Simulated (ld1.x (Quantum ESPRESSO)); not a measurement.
# Pseudopotential generation for tantalum: ultrasoft, PBE

Aim: build the potential from the settings below, then test how well it stands in for the atom: other configurations, scattering, ghost states and the plane-wave cutoff that it needs.

The numbers are computed with ld1.x (Quantum ESPRESSO) 7.5 (PBE, scalar-relativistic, spin-unpolarised reference atom).

## 1. The atom and the settings

The settings as typed:

* element: tantalum (Ta, Z = 73)
* type: ultrasoft
* frozen core: [Kr] 4d10
* valence charge: 27
* reference configuration: 4f14 5s2 5p6 5d3 6s1 6p0 (charge +1)
* partial waves: 5s (bound): rcut 1.40, rcutus 1.60 bohr; 6s (bound): rcut 1.40, rcutus 1.60 bohr; 5p (bound): rcut 1.75, rcutus 2.10 bohr; 6p (bound, empty): rcut 1.75, rcutus 2.10 bohr; 5d (bound): rcut 2.10, rcutus 2.45 bohr; 5d channel at 0.6 Ry: rcut 2.10, rcutus 2.45 bohr; 4f (bound): rcut 0.95, rcutus 1.05 bohr; 4f channel at -1.95 Ry: rcut 0.95, rcutus 1.05 bohr
* local potential: all-electron potential smoothed inside 1.90 bohr (lloc = -1)
* core correction: not asked for
* augmentation charge: PSQ, inside the norm-conserving radii

The outer shells as boxes (Hund's rule for the drawing; the calculation is spin-unpolarised):

```
[Kr] core
4d [↑↓][↑↓][↑↓][↑↓][↑↓]
4f [↑↓][↑↓][↑↓][↑↓][↑↓][↑↓][↑↓]
5s [↑↓]
5p [↑↓][↑↓][↑↓]
5d [↑ ][↑ ][↑ ][  ][  ]
6s [↑ ]
6p [  ][  ][  ]
```

## 2. Generating the potential

Contents of Ta.in:

```
 &input
   title='Ta', zed=73., rel=1, dft='PBE', iswitch=3,
   config='[Xe] 4f14 5d3 6s1 6p0',
   nld=4, rlderiv=2.65, eminld=-8.0, emaxld=5.0, deld=0.04
 /
 &inputp
   pseudotype=3, tm=.true., lloc=-1, rcloc=1.90,
   nlcc=.false.,
   which_augfun='PSQ', rmatch_augfun_nc=.true.,
   file_pseudopw='Ta.UPF', file_wfcaegen='ae.wfc', file_wfcncgen='nc.wfc', file_beta='beta', file_chi='chi', file_wfcusgen='us.wfc'
 /
8
5S  1  0   2.00   0.00  1.40  1.60  0.0
6S  2  0   1.00   0.00  1.40  1.60  0.0
5P  2  1   6.00   0.00  1.75  2.10  0.0
6P  3  1   0.00   0.00  1.75  2.10  0.0
5D  3  2   3.00   0.00  2.10  2.45  0.0
5D  3  2   0.00   0.60  2.10  2.45  0.0
4F  4  3  14.00   0.00  0.95  1.05  0.0
4F  4  3   0.00  -1.95  0.95  1.05  0.0
 &test
   configts(1)='4f14 5s2 5p6 5d3 6s1 6p0'
 /
```

Command:

```console
$ ld1.x < Ta.in > Ta.out
```

The output, Ta.out (without the banner and most projector matrices):

```text
     Program LD1 v.7.5
     --------------------------- All-electron run ----------------------------

     Ta
     scalar relativistic calculation

     atomic number is 73.00
     dft =PBE   lsd =0 sic =0 latt =0  beta=0.20 tr2=1.0E-14
     Exchange-correlation= PBE
                           (   1   4   3   4   0   0   0)
     mesh =1273 r(mesh) = 100.43799 a.u. xmin = -7.00 dx = 0.01250
     1 Ry =  13.60569312 eV, c = 137.03599908

     n l     nl                  e(Ry)          e(Ha)          e(eV)
     1 0     1S 1( 2.00)     -4952.2937     -2476.1468    -67379.3878
     2 0     2S 1( 2.00)      -851.2847      -425.6424    -11582.3185
     2 1     2P 1( 6.00)      -746.0064      -373.0032    -10149.9341
     3 0     3S 1( 2.00)      -195.4238       -97.7119     -2658.8758
     3 1     3P 1( 6.00)      -164.1162       -82.0581     -2232.9141
     4 0     4S 1( 2.00)       -40.2658       -20.1329      -547.8445
     4 1     4P 1( 6.00)       -29.9979       -14.9989      -408.1416
     3 2     3D 1(10.00)      -127.6105       -63.8052     -1736.2291
     5 0     5S 1( 2.00)        -5.8950        -2.9475       -80.2054
     5 1     5P 1( 6.00)        -3.4266        -1.7133       -46.6216
     4 2     4D 1(10.00)       -16.8605        -8.4303      -229.3988
     4 3     4F 1(14.00)        -2.3451        -1.1725       -31.9067
     5 2     5D 1( 3.00)        -0.7707        -0.3854       -10.4860
     6 0     6S 1( 1.00)        -0.8540        -0.4270       -11.6196
     6 1     6P 1( 0.00)        -0.4860        -0.2430        -6.6128

     final scf error:  6.5E-15 reached in  23 iterations

     Etot =  -31208.505287 Ry,  -15604.252643 Ha, -424613.345757 eV

     Ekin =   34295.619476 Ry,   17147.809738 Ha,  466615.674054 eV
     Encl =  -77044.637138 Ry,  -38522.318569 Ha,-1048245.689675 eV
     Eh   =   12170.344762 Ry,    6085.172381 Ha,  165585.976030 eV
     Exc  =    -629.832386 Ry,    -314.916193 Ha,   -8569.306166 eV

     normalization and overlap integrals

     s(1S/1S) =  1.000000  <r> =   0.0187  <r2> =    0.0005  r(max) =   0.0116
     s(2S/2S) =  1.000000  <r> =   0.0789  <r2> =    0.0074  r(max) =   0.0670
     s(2P/2P) =  1.000000  <r> =   0.0706  <r2> =    0.0061  r(max) =   0.0549
     s(3S/3S) =  1.000000  <r> =   0.2048  <r2> =    0.0479  r(max) =   0.1891
     s(3P/3P) =  1.000000  <r> =   0.2049  <r2> =    0.0487  r(max) =   0.1868
     s(4S/4S) =  1.000000  <r> =   0.4587  <r2> =    0.2376  r(max) =   0.4315
     s(4P/4P) =  1.000000  <r> =   0.4877  <r2> =    0.2706  r(max) =   0.4480
     s(3D/3D) =  1.000000  <r> =   0.1856  <r2> =    0.0404  r(max) =   0.1529
     s(5S/5S) =  1.000000  <r> =   1.1004  <r2> =    1.3617  r(max) =   0.9847
     s(5P/5P) =  1.000000  <r> =   1.2936  <r2> =    1.9006  r(max) =   1.1298
     s(4D/4D) =  1.000000  <r> =   0.5231  <r2> =    0.3173  r(max) =   0.4593
     s(4F/4F) =  1.000000  <r> =   0.6394  <r2> =    0.5209  r(max) =   0.4424
     s(5D/5D) =  1.000000  <r> =   2.1036  <r2> =    5.3109  r(max) =   1.5637
     s(6S/6S) =  1.000000  <r> =   3.0719  <r2> =   10.6446  r(max) =   2.6766
     s(6P/6P) =  1.000000  <r> =   4.0570  <r2> =   18.6351  r(max) =   3.4800

     ------------------------ End of All-electron run ------------------------

     --------------------- Generating US pseudopotential ---------------------

      Generating local potential from pseudized AE potential:
      Matching radius rcloc =   1.9000

      Local pseudo, rcloc= 1.886 Estimated cut-off energy=     6.83 Ry
      Wfc-us  5S rcutus= 1.583  Estimated cut-off energy=    21.38 Ry
      Wfc-us  6S rcutus= 1.583  Estimated cut-off energy=    41.46 Ry
      Wfc-us  5P rcutus= 2.085  Estimated cut-off energy=    19.75 Ry
      Wfc-us  6P rcutus= 2.085  Estimated cut-off energy=    36.74 Ry
      Wfc-us  5D rcutus= 2.422  Estimated cut-off energy=    19.70 Ry
      Wfc-us  5D rcutus= 2.422  Estimated cut-off energy=    32.43 Ry
      Wfc-us  4F rcutus= 1.061  Estimated cut-off energy=   142.17 Ry
      Wfc-us  4F rcutus= 1.061  Estimated cut-off energy=   147.37 Ry

     Q pseudized with Bessel functions
     Expected ecutrho=     662.2260 due to l1=  3   l2=  3

     ------------------- End of pseudopotential generation -------------------

     [... the all-electron block is printed once more ...]


     Computing logarithmic derivative in   2.65996
     Computing logarithmic derivative in   2.65996
     Computing the partial wave expansion
     R is outside the sphere for l=    0 j= 0.00
     R is outside the sphere for l=    0 j= 0.00
     R is outside the sphere for l=    1 j= 0.00
     R is outside the sphere for l=    1 j= 0.00
     R is outside the sphere for l=    2 j= 0.00
     R is outside the sphere for l=    2 j= 0.00
     R is outside the sphere for l=    3 j= 0.00
     R is outside the sphere for l=    3 j= 0.00

     ---------------------- Testing the pseudopotential ----------------------

     Ta
     scalar relativistic calculation

     atomic number is 73.00   valence charge is 27.00
     dft =PBE   lsd =0 sic =0 latt =0  beta=0.20 tr2=1.0E-14
     mesh =1273 r(mesh) = 100.43799 xmin = -7.00 dx = 0.01250

     n l     nl             e AE (Ry)        e PS (Ry)    De AE-PS (Ry)
     4 3     4F   1(14.00)       -2.34510       -2.34504       -0.00005
     1 0     5S   1( 2.00)       -5.89499       -5.89494       -0.00005
     2 1     5P   1( 6.00)       -3.42663       -3.42658       -0.00004
     3 2     5D   1( 3.00)       -0.77071       -0.77068       -0.00003
     2 0     6S   1( 1.00)       -0.85403       -0.85401       -0.00002
     3 1     6P   1( 0.00)       -0.48603       -0.48602       -0.00001

     eps = 2.3E-15  iter =  8

     Etot =  -31208.505287 Ry,  -15604.252643 Ha, -424613.345757 eV
     Etotps =  -669.625840 Ry,    -334.812920 Ha,   -9110.723681 eV

     Ekin =     175.316800 Ry,      87.658400 Ha,    2385.306585 eV
     Encl =   -1399.659923 Ry,    -699.829962 Ha,  -19043.343394 eV
     Ehrt =     617.615064 Ry,     308.807532 Ha,    8403.081032 eV
     Ecxc =     -52.863874 Ry,     -26.431937 Ha,    -719.249647 eV
     Epseu=     -10.033907 Ry,      -5.016953 Ha,    -136.518256 eV

     ---------------------- End of pseudopotential test ----------------------
```

Run time: 2.9 s. Hardware: 1 thread of Neoverse-V1, shared host. This counts the later configuration tests of the new file too.

Partial waves on a coarse radial grid (AE all-electron, PS pseudo):

| r (bohr) | 6p AE | 6p PS | 6s AE | 6s PS |
| --- | --- | --- | --- | --- |
| 0.123 | 0.0856 | 0.0285 | -0.1068 | -0.1677 |
| 0.245 | -0.0209 | 0.1072 | 0.0397 | -0.3150 |
| 0.368 | -0.1467 | 0.2210 | 0.1967 | -0.4282 |
| 0.490 | -0.0871 | 0.3449 | 0.0654 | -0.4953 |
| 0.613 | 0.0451 | 0.4561 | -0.1373 | -0.5136 |
| 0.735 | 0.1606 | 0.5318 | -0.2742 | -0.4858 |
| 0.858 | 0.2308 | 0.5598 | -0.3188 | -0.4191 |
| 0.980 | 0.2532 | 0.5361 | -0.2863 | -0.3248 |
| 1.103 | 0.2375 | 0.4667 | -0.2025 | -0.2121 |
| 1.225 | 0.1949 | 0.3657 | -0.0920 | -0.0920 |
| 1.348 | 0.1348 | 0.2479 | 0.0293 | 0.0304 |
| 1.470 | 0.0657 | 0.1303 | 0.1476 | 0.1479 |
| 1.593 | -0.0077 | 0.0221 | 0.2578 | 0.2578 |
| 1.715 | -0.0803 | -0.0703 | 0.3543 | 0.3543 |
| 1.838 | -0.1506 | -0.1488 | 0.4371 | 0.4371 |
| 1.960 | -0.2158 | -0.2157 | 0.5045 | 0.5045 |
| 2.083 | -0.2760 | -0.2760 | 0.5583 | 0.5583 |
| 2.205 | -0.3297 | -0.3297 | 0.5986 | 0.5986 |
| 2.328 | -0.3777 | -0.3777 | 0.6277 | 0.6277 |
| 2.450 | -0.4191 | -0.4191 | 0.6462 | 0.6462 |
| 2.573 | -0.4547 | -0.4547 | 0.6559 | 0.6559 |
| 2.695 | -0.4843 | -0.4843 | 0.6578 | 0.6578 |
| 2.818 | -0.5088 | -0.5088 | 0.6532 | 0.6532 |
| 2.940 | -0.5278 | -0.5278 | 0.6432 | 0.6432 |
| 3.063 | -0.5424 | -0.5424 | 0.6287 | 0.6287 |
| 3.185 | -0.5524 | -0.5524 | 0.6107 | 0.6107 |

(Part 1 of 2 ends here.)
